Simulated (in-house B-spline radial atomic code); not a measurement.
**Sg: binding energies from hole states**

Aim: the cost of two holes at once in Sg, against the sum of the two single holes.

Method: Dirac-Coulomb relativistic LDA (MacDonald-Vosko exchange, VWN5), spherical fractional occupations, Fermi nucleus, basis-set limit. Code: in-house B-spline radial atomic code version 1.

### Step 1. Starting point

- element: seaborgium (Z = 106)
- charge: 0
- electrons: 106
- configuration: [Rn] 5f14 6d4 7s2
- Hamiltonian: Dirac-Coulomb
- nucleus: Fermi, rms radius 5.967 fm

Outer shells as boxes (Hund's rule):

[Rn] 5f14 6d4 7s2
```
[Rn] core
5f [↑↓][↑↓][↑↓][↑↓][↑↓][↑↓][↑↓]
6d [↑ ][↑ ][↑ ][↑ ][  ]
7s [↑↓]
```

The boxes only draw the filling; these runs are spin-restricted and spherical.

Input settings:

```ini
Z = 106
electrons = 106.0
configuration = [Rn] 5f14 6d4 7s2
hamiltonian = dirac
method = lda_x_rel,vwn
spin_polarised = False
nucleus = fermi
rms_radius = 5.966643181944908
mass_number = 269
atomic_mass = 269.128495
speed_of_light = 137.035999084
```

The reference is known from an earlier run: -40608.251468 hartree in all. Up to eight levels, counted from the top:

| orbital | occupation | energy (eV) | <r> (bohr) |
| --- | --- | --- | --- |
| 6s1/2 | 2 | -89.404 | 1.088 |
| 6p1/2 | 2 | -59.906 | 1.187 |
| 6p3/2 | 4 | -35.135 | 1.449 |
| 5f5/2 | 6 | -31.658 | 0.8528 |
| 5f7/2 | 8 | -27.951 | 0.8771 |
| 7s1/2 | 2 | -7.000 | 3.004 |
| 6d3/2 | 1.6 | -4.836 | 2.224 |
| 6d5/2 | 2.4 | -3.443 | 2.454 |

Single holes known from earlier runs (ΔSCF): 1s 164805.1 eV, 5s 581.96 eV, 6s 95.659 eV.

### Step 2. The 5s and 5s holes

Changes to the settings of step 1:

```diff
@@ -1,4 +1,4 @@
 Z = 106
-electrons = 106.0
-configuration = [Rn] 5f14 6d4 7s2
+electrons = 104.0
+configuration = 1s2 2s2 2p6 3s2 3p6 3d10 4s2 4p6 4d10 4f14 5p6 5d10 5f14 6s2 6p6 6d4 7s2
 hamiltonian = dirac
```

Results of the run (chosen fields of its result record, rounded):

```text
{
  "status": "converged",
  "iterations": 10,
  "energy [hartree]": {"total": -40564.6267997, "kinetic": 54352.3127724, "nuclear": -109028.736887, "coulomb": 14599.4027116, "xc": -487.605396514},
  "qed [hartree]": {"self_energy": 64.22774, "uehling": -20.46238, "wichmann_kroll": 1.250128},
  "recoil [hartree]": 0.04274777,
  "orbitals [hartree, bohr; first row names the columns]": [
    ["name", "occ", "eps", "<r>"],
    ["1s1/2", 2.0, -6017.6664, 0.010946],
    ["2s1/2", 2.0, -1193.0523, 0.044962],
    ["2p1/2", 2.0, -1158.9127, 0.035473],
    ["2p3/2", 4.0, -871.38982, 0.04773],
    ["3s1/2", 2.0, -316.10194, 0.11814],
    ["3p1/2", 2.0, -299.88751, 0.10978],
    ["3p3/2", 4.0, -231.12729, 0.13163],
    ["3d3/2", 4.0, -205.88128, 0.11244],
    ["3d5/2", 6.0, -193.24053, 0.11858],
    ["4s1/2", 2.0, -88.567464, 0.25375],
    ["4p1/2", 2.0, -80.817113, 0.24971],
    ["4p3/2", 4.0, -61.624454, 0.29038],
    ["4d3/2", 4.0, -49.50823, 0.28226],
    ["4d5/2", 6.0, -46.208939, 0.29348],
    ["4f5/2", 6.0, -30.165374, 0.27347],
    ["4f7/2", 8.0, -29.213114, 0.27874],
    ["5p1/2", 2.0, -19.328331, 0.51575],
    ["5p3/2", 4.0, -13.954348, 0.59695],
    ["5d3/2", 4.0, -9.0231502, 0.6374],
    ["5d5/2", 6.0, -8.2211368, 0.66313],
    ["5f5/2", 6.0, -2.497632, 0.80289],
    ["5f7/2", 8.0, -2.3425539, 0.82193],
    ["6s1/2", 2.0, -4.4017533, 1.0576],
    ["6p1/2", 2.0, -3.2656533, 1.1423],
    ["6p3/2", 4.0, -2.2405333, 1.3717],
    ["6d3/2", 1.6, -0.96144423, 1.8139],
    ["6d5/2", 2.4, -0.87805722, 1.9194],
    ["7s1/2", 2.0, -0.89041914, 2.5242]
  ],
  "sum_r [bohr^k]": {"-1": 1029.072, "1": 55.23059, "2": 65.25556},
  "energy_minus_base [hartree]": 43.6246684
}
```

It took 1.7 s on 1 thread, shared host.

energy_minus_base is the energy less that of the reference run.

### Step 3. The 5s and 6s holes

Changes to the settings of step 2:

```diff
@@ -2,3 +2,3 @@
 electrons = 104.0
-configuration = 1s2 2s2 2p6 3s2 3p6 3d10 4s2 4p6 4d10 4f14 5p6 5d10 5f14 6s2 6p6 6d4 7s2
+configuration = 1s2 2s2 2p6 3s2 3p6 3d10 4s2 4p6 4d10 4f14 5s1 5p6 5d10 5f14 6s1 6p6 6d4 7s2
 hamiltonian = dirac
```

Result record:

```text
{
  "status": "converged",
  "iterations": 10,
  "energy [hartree]": {"total": -40582.7919819, "kinetic": 54386.7751026, "nuclear": -109114.091632, "coulomb": 14632.7731352, "xc": -488.248587932},
  "qed [hartree]": {"self_energy": 64.28912, "uehling": -20.48353, "wichmann_kroll": 1.251305},
  "recoil [hartree]": 0.042774,
  "orbitals [hartree, bohr; first row names the columns]": [
    ["name", "occ", "eps", "<r>"],
    ["1s1/2", 2.0, -6017.0213, 0.010946],
    ["2s1/2", 2.0, -1192.5223, 0.044963],
    ["2p1/2", 2.0, -1158.3666, 0.035474],
    ["2p3/2", 4.0, -870.8695, 0.047732],
    ["3s1/2", 2.0, -315.63616, 0.11814],
    ["3p1/2", 2.0, -299.417, 0.10979],
    ["3p3/2", 4.0, -230.66718, 0.13163],
    ["3d3/2", 4.0, -205.41649, 0.11245],
    ["3d5/2", 6.0, -192.77884, 0.11859],
    ["4s1/2", 2.0, -88.13533, 0.2538],
    ["4p1/2", 2.0, -80.383863, 0.24977],
    ["4p3/2", 4.0, -61.203902, 0.2905],
    ["4d3/2", 4.0, -49.086631, 0.28242],
    ["4d5/2", 6.0, -45.791372, 0.29367],
    ["4f5/2", 6.0, -29.745974, 0.27373],
    ["4f7/2", 8.0, -28.795364, 0.27902],
    ["5s1/2", 1.0, -22.391134, 0.5065],
    ["5p1/2", 2.0, -19.037136, 0.51746],
    ["5p3/2", 4.0, -13.718707, 0.59974],
    ["5d3/2", 4.0, -8.8113725, 0.64186],
    ["5d5/2", 6.0, -8.0244528, 0.66811],
    ["5f5/2", 6.0, -2.3586343, 0.81831],
    ["5f7/2", 8.0, -2.2106661, 0.83827],
    ["6s1/2", 1.0, -4.3486129, 1.065],
    ["6p1/2", 2.0, -3.224655, 1.1514],
    ["6p3/2", 4.0, -2.2203391, 1.3816],
    ["6d3/2", 1.6, -0.95548508, 1.8281],
    ["6d5/2", 2.4, -0.87349103, 1.9334],
    ["7s1/2", 2.0, -0.88762391, 2.5336]
  ],
  "sum_r [bohr^k]": {"-1": 1029.878, "1": 55.11156, "2": 65.36764},
  "energy_minus_base [hartree]": 25.4594862
}
```

Wall time 1.8 s (1 thread, shared host).

### Step 4. The 1s and 1s holes

Changes to the settings of step 3:

```diff
@@ -2,3 +2,3 @@
 electrons = 104.0
-configuration = 1s2 2s2 2p6 3s2 3p6 3d10 4s2 4p6 4d10 4f14 5s1 5p6 5d10 5f14 6s1 6p6 6d4 7s2
+configuration = 2s2 2p6 3s2 3p6 3d10 4s2 4p6 4d10 4f14 5s2 5p6 5d10 5f14 6s2 6p6 6d4 7s2
 hamiltonian = dirac
```

Result record:

```text
{
  "status": "converged",
  "iterations": 10,
  "energy [hartree]": {"total": -28411.7163283, "kinetic": 35702.4874796, "nuclear": -77438.0481436, "coulomb": 13800.2331153, "xc": -476.388779551},
  "qed [hartree]": {"self_energy": 18.48663, "uehling": -5.12333, "wichmann_kroll": 0.311596},
  "recoil [hartree]": 0.03735198,
  "orbitals [hartree, bohr; first row names the columns]": [
    ["name", "occ", "eps", "<r>"],
    ["2s1/2", 2.0, -1240.2639, 0.044102],
    ["2p1/2", 2.0, -1218.4954, 0.034436],
    ["2p3/2", 4.0, -908.92343, 0.046749],
    ["3s1/2", 2.0, -330.17908, 0.11566],
    ["3p1/2", 2.0, -316.40999, 0.10676],
    ["3p3/2", 4.0, -242.19293, 0.12865],
    ["3d3/2", 4.0, -216.44764, 0.10969],
    ["3d5/2", 6.0, -202.65696, 0.11592],
    ["4s1/2", 2.0, -92.650356, 0.24792],
    ["4p1/2", 2.0, -85.442152, 0.24253],
    ["4p3/2", 4.0, -64.594451, 0.28312],
    ["4d3/2", 4.0, -52.106968, 0.27453],
    ["4d5/2", 6.0, -48.473386, 0.28588],
    ["4f5/2", 6.0, -31.839917, 0.26551],
    ["4f7/2", 8.0, -30.781308, 0.27084],
    ["5s1/2", 2.0, -23.491382, 0.49371],
    ["5p1/2", 2.0, -20.225334, 0.50138],
    ["5p3/2", 4.0, -14.41159, 0.58356],
    ["5d3/2", 4.0, -9.2983369, 0.62256],
    ["5d5/2", 6.0, -8.4261643, 0.64916],
    ["5f5/2", 6.0, -2.4739306, 0.79029],
    ["5f7/2", 8.0, -2.3075441, 0.81057],
    ["6s1/2", 2.0, -4.4950699, 1.0403],
    ["6p1/2", 2.0, -3.3687919, 1.1175],
    ["6p3/2", 4.0, -2.280453, 1.3503],
    ["6d3/2", 1.6, -0.96676156, 1.7926],
    ["6d5/2", 2.4, -0.87881457, 1.9027],
    ["7s1/2", 2.0, -0.90108182, 2.4954]
  ],
  "sum_r [bohr^k]": {"-1": 730.6746, "1": 55.20244, "2": 63.94918},
  "energy_minus_base [hartree]": 12196.5351
}
```

Wall time 1.7 s (1 thread, shared host).

Radial density 4πr²n(r) and radial functions P(r) = rR(r):

| r (bohr) | 4πr²n | 6d5/2 | 7s1/2 |
| --- | --- | --- | --- |
| 0.00148 | 19.00 | 0.0000 | 0.0561 |
| 0.00233 | 28.05 | 0.0001 | 0.0654 |
| 0.00368 | 37.38 | 0.0004 | 0.0690 |
| 0.00582 | 44.27 | 0.0015 | 0.0590 |
| 0.00919 | 52.78 | 0.0051 | 0.0259 |
| 0.0145 | 87.31 | 0.0158 | -0.0326 |
| 0.0229 | 167.1 | 0.0442 | -0.0907 |
| 0.0362 | 212.1 | 0.1037 | -0.0774 |
| 0.0572 | 179.3 | 0.1792 | 0.0528 |
| 0.0903 | 217.5 | 0.1621 | 0.1329 |
| 0.143 | 158.6 | -0.0773 | -0.0750 |
| 0.225 | 169.0 | -0.2600 | -0.1474 |
| 0.356 | 82.79 | 0.1040 | 0.2255 |
| 0.562 | 66.00 | 0.3767 | -0.0088 |
| 0.888 | 33.47 | -0.2213 | -0.3851 |
| 1.40 | 12.08 | -0.7925 | 0.2464 |
| 2.22 | 3.522 | -0.6539 | 0.7582 |
| 3.50 | 0.5755 | -0.2384 | 0.4286 |
| 5.53 | 0.01195 | -0.0301 | 0.0672 |
| 8.73 | 9.058e-06 | -0.0008 | 0.0019 |

On the record's full grid the radial density has clear maxima near r = 0.036, 0.090, 0.23 bohr.

X-ray form factor of the spherical density:

| sinθ/λ (1/Å) | f (electrons) |
| --- | --- |
| 0 | 104.000 |
| 0.1 | 99.717 |
| 0.2 | 90.417 |
| 0.3 | 80.687 |
| 0.4 | 71.931 |
| 0.6 | 57.838 |
| 0.8 | 47.844 |
| 1 | 40.714 |
| 1.4 | 31.113 |
| 1.8 | 24.260 |
| 2.5 | 15.949 |
| 4 | 9.415 |
| 6 | 4.896 |

### Step 5. What the holes cost

| two holes | ΔSCF (eV) | less the two single holes (eV) |
| --- | --- | --- |
| 5s and 5s | 1187.09 | 23.17 |
| 5s and 6s | 692.79 | 15.17 |
| 1s and 1s | 331884.6 | 2274.39 |

**Reading.** Two holes cost more than the sum of each, because the second electron leaves a more charged ion. The excess runs from 15.2 eV (5s and 6s) to 2274.4 eV (1s and 1s); it tends to be largest where both holes are compact. Values are for the free atom, measured from the vacuum level.
